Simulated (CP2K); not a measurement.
# GeN2H4 (SMILES [NH2][Ge][NH2]): PBE0/TZV2P-MOLOPT-PBE0-GTH (core potential)

Aim: the energy change on altering one bond length of GeN2H4 at PBE0/TZV2P-MOLOPT-PBE0-GTH (core potential), from 2 runs. 

The calculation is run with CP2K 2026.2.

## (1) Starting point

GeN2H4: 7 atoms, total charge 0, spin state singlet. SMILES: `[NH2][Ge][NH2]`. Geometry: relaxed at PBE0-D4/def2-TZVP. This is one conformer, not always the lowest.

Bond lengths: N1–Ge2 1.827 Å, Ge2–N3 1.827 Å, N1–H4 1.006 Å, N1–H5 1.008 Å, N3–H6 1.008 Å, N3–H7 1.006 Å. Angles: N1–Ge2–N3 97.3°, Ge2–N1–H4 120.9°, Ge2–N1–H5 126.9°, Ge2–N3–H6 126.9°, Ge2–N3–H7 120.9°, H4–N1–H5 112.3°, H6–N3–H7 112.3°.

## (2) The energy at PBE0/TZV2P-MOLOPT-PBE0-GTH (core potential)

Input file qs.inp:

```
&FORCE_EVAL
  METHOD Quickstep
  &DFT
    BASIS_SET_FILE_NAME BASIS_MOLOPT_UZH
    BASIS_SET_FILE_NAME BASIS_ADMM_UZH
    POTENTIAL_FILE_NAME POTENTIAL_UZH
    CHARGE 0
    MULTIPLICITY 1
    &QS
      METHOD GPW
      EPS_DEFAULT 1.0E-10
    &END
    &MGRID
      CUTOFF 400
      REL_CUTOFF 50
      NGRIDS 4
    &END
    &POISSON
      PERIODIC NONE
      POISSON_SOLVER MULTIPOLE
    &END
    &SCF
      SCF_GUESS ATOMIC
      EPS_SCF 1.0E-06
      MAX_SCF 50
      &OT ON
        MINIMIZER DIIS
        PRECONDITIONER FULL_SINGLE_INVERSE
      &END
      &OUTER_SCF
        EPS_SCF 1.0E-06
        MAX_SCF 8
      &END
    &END
    &XC
      &XC_FUNCTIONAL
        &PBE
          SCALE_X 0.75
          SCALE_C 1.0
        &END
      &END
      &HF
        FRACTION 0.25
        &SCREENING
          EPS_SCHWARZ 1.0E-09
          SCREEN_ON_INITIAL_P F
        &END
        &INTERACTION_POTENTIAL
          POTENTIAL_TYPE COULOMB
        &END
        &MEMORY
          MAX_MEMORY 1050
        &END
      &END
    &END
    &AUXILIARY_DENSITY_MATRIX_METHOD
      ADMM_TYPE ADMMS
      EXCH_CORRECTION_FUNC PBEX
    &END
    &PRINT
      &MOMENTS
        PERIODIC F
        REFERENCE COM
        MAX_MOMENT 1
      &END
      &MO_CUBES
        NLUMO 3
        NHOMO -1
        WRITE_CUBE F
      &END
      &HIRSHFELD OFF
      &END
    &END
  &END
  &SUBSYS
    &CELL
      ABC [angstrom] 11 9.3 9.3
      PERIODIC NONE
    &END
    &COORD
      N      4.334250     4.818550     3.996050
      Ge     5.444250     3.488850     4.577450
      N      6.708650     4.561450     5.344950
      H      3.484050     4.602450     3.503550
      H      4.466150     5.811150     4.113350
      H      6.705550     5.568950     5.382150
      H      7.515950     4.165750     5.796450
    &END
    &KIND N
      BASIS_SET ORB TZV2P-MOLOPT-PBE0-GTH-q5
      BASIS_SET AUX_FIT admm-tzp-q5
      POTENTIAL GTH-PBE0-q5
    &END
    &KIND Ge
      BASIS_SET ORB TZV2P-MOLOPT-PBE0-GTH-q4
      BASIS_SET AUX_FIT admm-tzp-q4
      POTENTIAL GTH-PBE0-q4
    &END
    &KIND H
      BASIS_SET ORB TZV2P-MOLOPT-PBE0-GTH-q1
      BASIS_SET AUX_FIT admm-tzp-q1
      POTENTIAL GTH-PBE0-q1
    &END
  &END
&END
&GLOBAL
  PROJECT_NAME qs
  RUN_TYPE ENERGY
  PRINT_LEVEL MEDIUM
&END
```

Command:

```bash
OMP_NUM_THREADS=1 cp2k.psmp -i qs.inp -o qs.out
```

Log, cut to the lines that bear on the results:

```text
CP2K| version string:                                       CP2K version 2026.2
[...]
 GLOBAL| Method name                                                        CP2K
[...]
 GLOBAL| Run type                                                         ENERGY
[...]
 DFT| Spin restricted Kohn-Sham (RKS) calculation                            RKS
 DFT| Multiplicity                                                             1
[...]
 DFT| Charge                                                                   0
[...]
 FUNCTIONAL| PBE:
 QS| Method:                                                                 GPW
[...]
 QS| Density cutoff [a.u.]:                                                200.0
[...]
 QS| Relative density cutoff [a.u.]:                                        25.0
[...]
                             - Atoms:                                          7
[...]
                             - Spherical basis functions:                    143
[...]
 Number of electrons:                                                         18
[...]
     1 OT DIIS     0.80E-01    2.7     0.15560478       -23.6427509159 -2.36E+01
[...]
    39 OT DIIS     0.80E-01    2.1     0.00000072       -26.1744398596 -2.06E-10
  *** SCF run converged in    39 steps ***
[...]
  Overlap energy of the core charge distribution:               0.00000058688977
  Self energy of the core charge distribution:                -63.75669143976595
  Core Hamiltonian energy:                                     18.57627591968416
  Hartree energy:                                              26.63851580786618
  Exchange-correlation energy:                                 -5.88249921149003
  Hartree-Fock Exchange energy:                                -1.75004152282120
  Total energy:                                               -26.17443985963708
[...]
                     Mulliken Population Analysis
 #  Atom  Element  Kind  Atomic population                           Net charge
       1     N        1          5.396857                             -0.396857
       2     Ge       2          3.589695                              0.410305
       3     N        1          5.397043                             -0.397043
       4     H        3          0.903061                              0.096939
       5     H        3          0.904730                              0.095270
       6     H        3          0.905561                              0.094439
       7     H        3          0.903054                              0.096946
 # Total charge                             18.000000                  0.000000
[...]
  Dipole moment [Debye]
    X=  0.7620123E-01 Y=  0.1356317E+01 Z=  0.1067450E+00  Total=      1.3626431
[...]
 HOMO - LUMO gap [eV] :    6.209222
 ENERGY| Total FORCE_EVAL ( QS ) energy [hartree]            -26.174439859637076
[...]
```

Wall time 82 s (1 thread of Arm Neoverse V2, shared host); peak memory 0.94 GiB.

## (3) The distorted shape

Input file mol.inp:

```
&GLOBAL
  PROJECT mol
  RUN_TYPE ENERGY
  PRINT_LEVEL MEDIUM
&END GLOBAL

&FORCE_EVAL
  METHOD QUICKSTEP
  &DFT
    BASIS_SET_FILE_NAME BASIS_MOLOPT_UZH
    BASIS_SET_FILE_NAME BASIS_ADMM_UZH
    POTENTIAL_FILE_NAME POTENTIAL_UZH
    CHARGE 0
    MULTIPLICITY 1
    ! Quickstep
    &QS
      METHOD GPW
      EPS_DEFAULT 1.0E-10
    &END QS
    &MGRID
      CUTOFF 400
      REL_CUTOFF 50
      NGRIDS 4
    &END MGRID
    &POISSON
      PERIODIC NONE
      POISSON_SOLVER MULTIPOLE
    &END POISSON
    ! SCF settings
    &SCF
      SCF_GUESS ATOMIC
      EPS_SCF 1.0E-06
      MAX_SCF 150
      ADDED_MOS 5
      &DIAGONALIZATION
        ALGORITHM STANDARD
      &END DIAGONALIZATION
      &MIXING
        METHOD DIRECT_P_MIXING
        ALPHA 0.4
      &END MIXING
    &END SCF
    &XC
      &XC_FUNCTIONAL
        &PBE
          SCALE_X 0.75
          SCALE_C 1.0
        &END PBE
      &END XC_FUNCTIONAL
      ! exact exchange
      &HF
        FRACTION 0.25
        &SCREENING
          EPS_SCHWARZ 1.0E-09
          SCREEN_ON_INITIAL_P F
        &END SCREENING
        &INTERACTION_POTENTIAL
          POTENTIAL_TYPE COULOMB
        &END INTERACTION_POTENTIAL
        &MEMORY
          MAX_MEMORY 1050
        &END MEMORY
      &END HF
    &END XC
    &AUXILIARY_DENSITY_MATRIX_METHOD
      ADMM_TYPE ADMMS
      EXCH_CORRECTION_FUNC PBEX
    &END AUXILIARY_DENSITY_MATRIX_METHOD
    ! extra output
    &PRINT
      &MOMENTS
        PERIODIC F
        REFERENCE COM
        MAX_MOMENT 1
      &END MOMENTS
      &MO ON
        ENERGIES T
        OCCUPATION_NUMBERS T
        NDIGITS 6
        &EACH
          QS_SCF 0
        &END EACH
        ADD_LAST NUMERIC
      &END MO
      &HIRSHFELD OFF
      &END HIRSHFELD
    &END PRINT
  &END DFT
  &SUBSYS
    &CELL
      ABC [angstrom] 11 9.6 9.3
      PERIODIC NONE
    &END CELL
    &COORD
      N      4.334250     4.837768     3.996050
      Ge     5.444250     3.508068     4.577450
      N      6.708650     4.580668     5.344950
      H      3.484050     4.621668     3.503550
      H      4.466150     5.830368     4.113350
      H      6.704000     6.091931     5.400750
      H      7.515950     4.184968     5.796450
    &END COORD
    &KIND N
      BASIS_SET ORB TZV2P-MOLOPT-PBE0-GTH-q5
      BASIS_SET AUX_FIT admm-tzp-q5
      POTENTIAL GTH-PBE0-q5
    &END KIND
    &KIND Ge
      BASIS_SET ORB TZV2P-MOLOPT-PBE0-GTH-q4
      BASIS_SET AUX_FIT admm-tzp-q4
      POTENTIAL GTH-PBE0-q4
    &END KIND
    &KIND H
      BASIS_SET ORB TZV2P-MOLOPT-PBE0-GTH-q1
      BASIS_SET AUX_FIT admm-tzp-q1
      POTENTIAL GTH-PBE0-q1
    &END KIND
  &END SUBSYS
&END FORCE_EVAL
```

Command:

```bash
OMP_NUM_THREADS=1 cp2k.psmp -i mol.inp > mol.out 2>&1
```

Log, cut to the lines that bear on the results:

```text
CP2K| version string:                                       CP2K version 2026.2
[...]
 GLOBAL| Method name                                                        CP2K
[...]
 GLOBAL| Run type                                                         ENERGY
[...]
 DFT| Spin restricted Kohn-Sham (RKS) calculation                            RKS
 DFT| Multiplicity                                                             1
[...]
 DFT| Charge                                                                   0
[...]
 FUNCTIONAL| PBE:
 QS| Method:                                                                 GPW
[...]
 QS| Density cutoff [a.u.]:                                                200.0
[...]
 QS| Relative density cutoff [a.u.]:                                        25.0
[...]
                             - Atoms:                                          7
[...]
                             - Spherical basis functions:                    143
[...]
 Number of electrons:                                                         18
[...]
     1 P_Mix/Diag. 0.40E+00    2.7     2.26055458       -23.7919472270 -2.38E+01
[...]
    16 DIIS/Diag.  0.18E-05    2.0     0.00000092       -26.0894300237 -1.57E-10
  *** SCF run converged in    16 steps ***
[...]
  Overlap energy of the core charge distribution:               0.00000047508911
  Self energy of the core charge distribution:                -63.75669143976595
  Core Hamiltonian energy:                                     18.18500879715676
  Hartree energy:                                              26.96112904535030
  Exchange-correlation energy:                                 -5.77205781654177
  Hartree-Fock Exchange energy:                                -1.70681908497571
  Total energy:                                               -26.08943002368726
[...]
  Dipole moment [Debye]
    X= -0.1668412E+00 Y=  0.1158672E+01 Z= -0.4324134E-01  Total=      1.1714210
 ENERGY| Total FORCE_EVAL ( QS ) energy [hartree]            -26.089430023687257
[...]
```

Run time: 35 s. Hardware: 1 thread of Arm Neoverse V2, shared host; peak memory 0.96 GiB.

## (4) Outcome

At PBE0/TZV2P-MOLOPT-PBE0-GTH (core potential):

| quantity | value |
| --- | --- |
| first shape: total energy | -26.17444 Eh |
| first shape: dipole moment | 1.36 D |
| first shape: HOMO energy | -6.86 eV |
| first shape: LUMO energy | -0.65 eV |
| first shape: HOMO–LUMO gap | 6.21 eV |
| distorted shape: total energy | -26.08943 Eh |
| distorted shape: dipole moment | 1.17 D |
| distorted shape: HOMO energy | -6.76 eV |
| distorted shape: LUMO energy | -1.05 eV |
| distorted shape: HOMO–LUMO gap | 5.71 eV |
| energy change with the N3–H6 bond stretched from 1.008 to 1.512 Å | 2.313 eV |

In words: With the N3–H6 bond stretched from 1.008 to 1.512 Å the energy rises by 2.31 eV (223 kJ/mol).
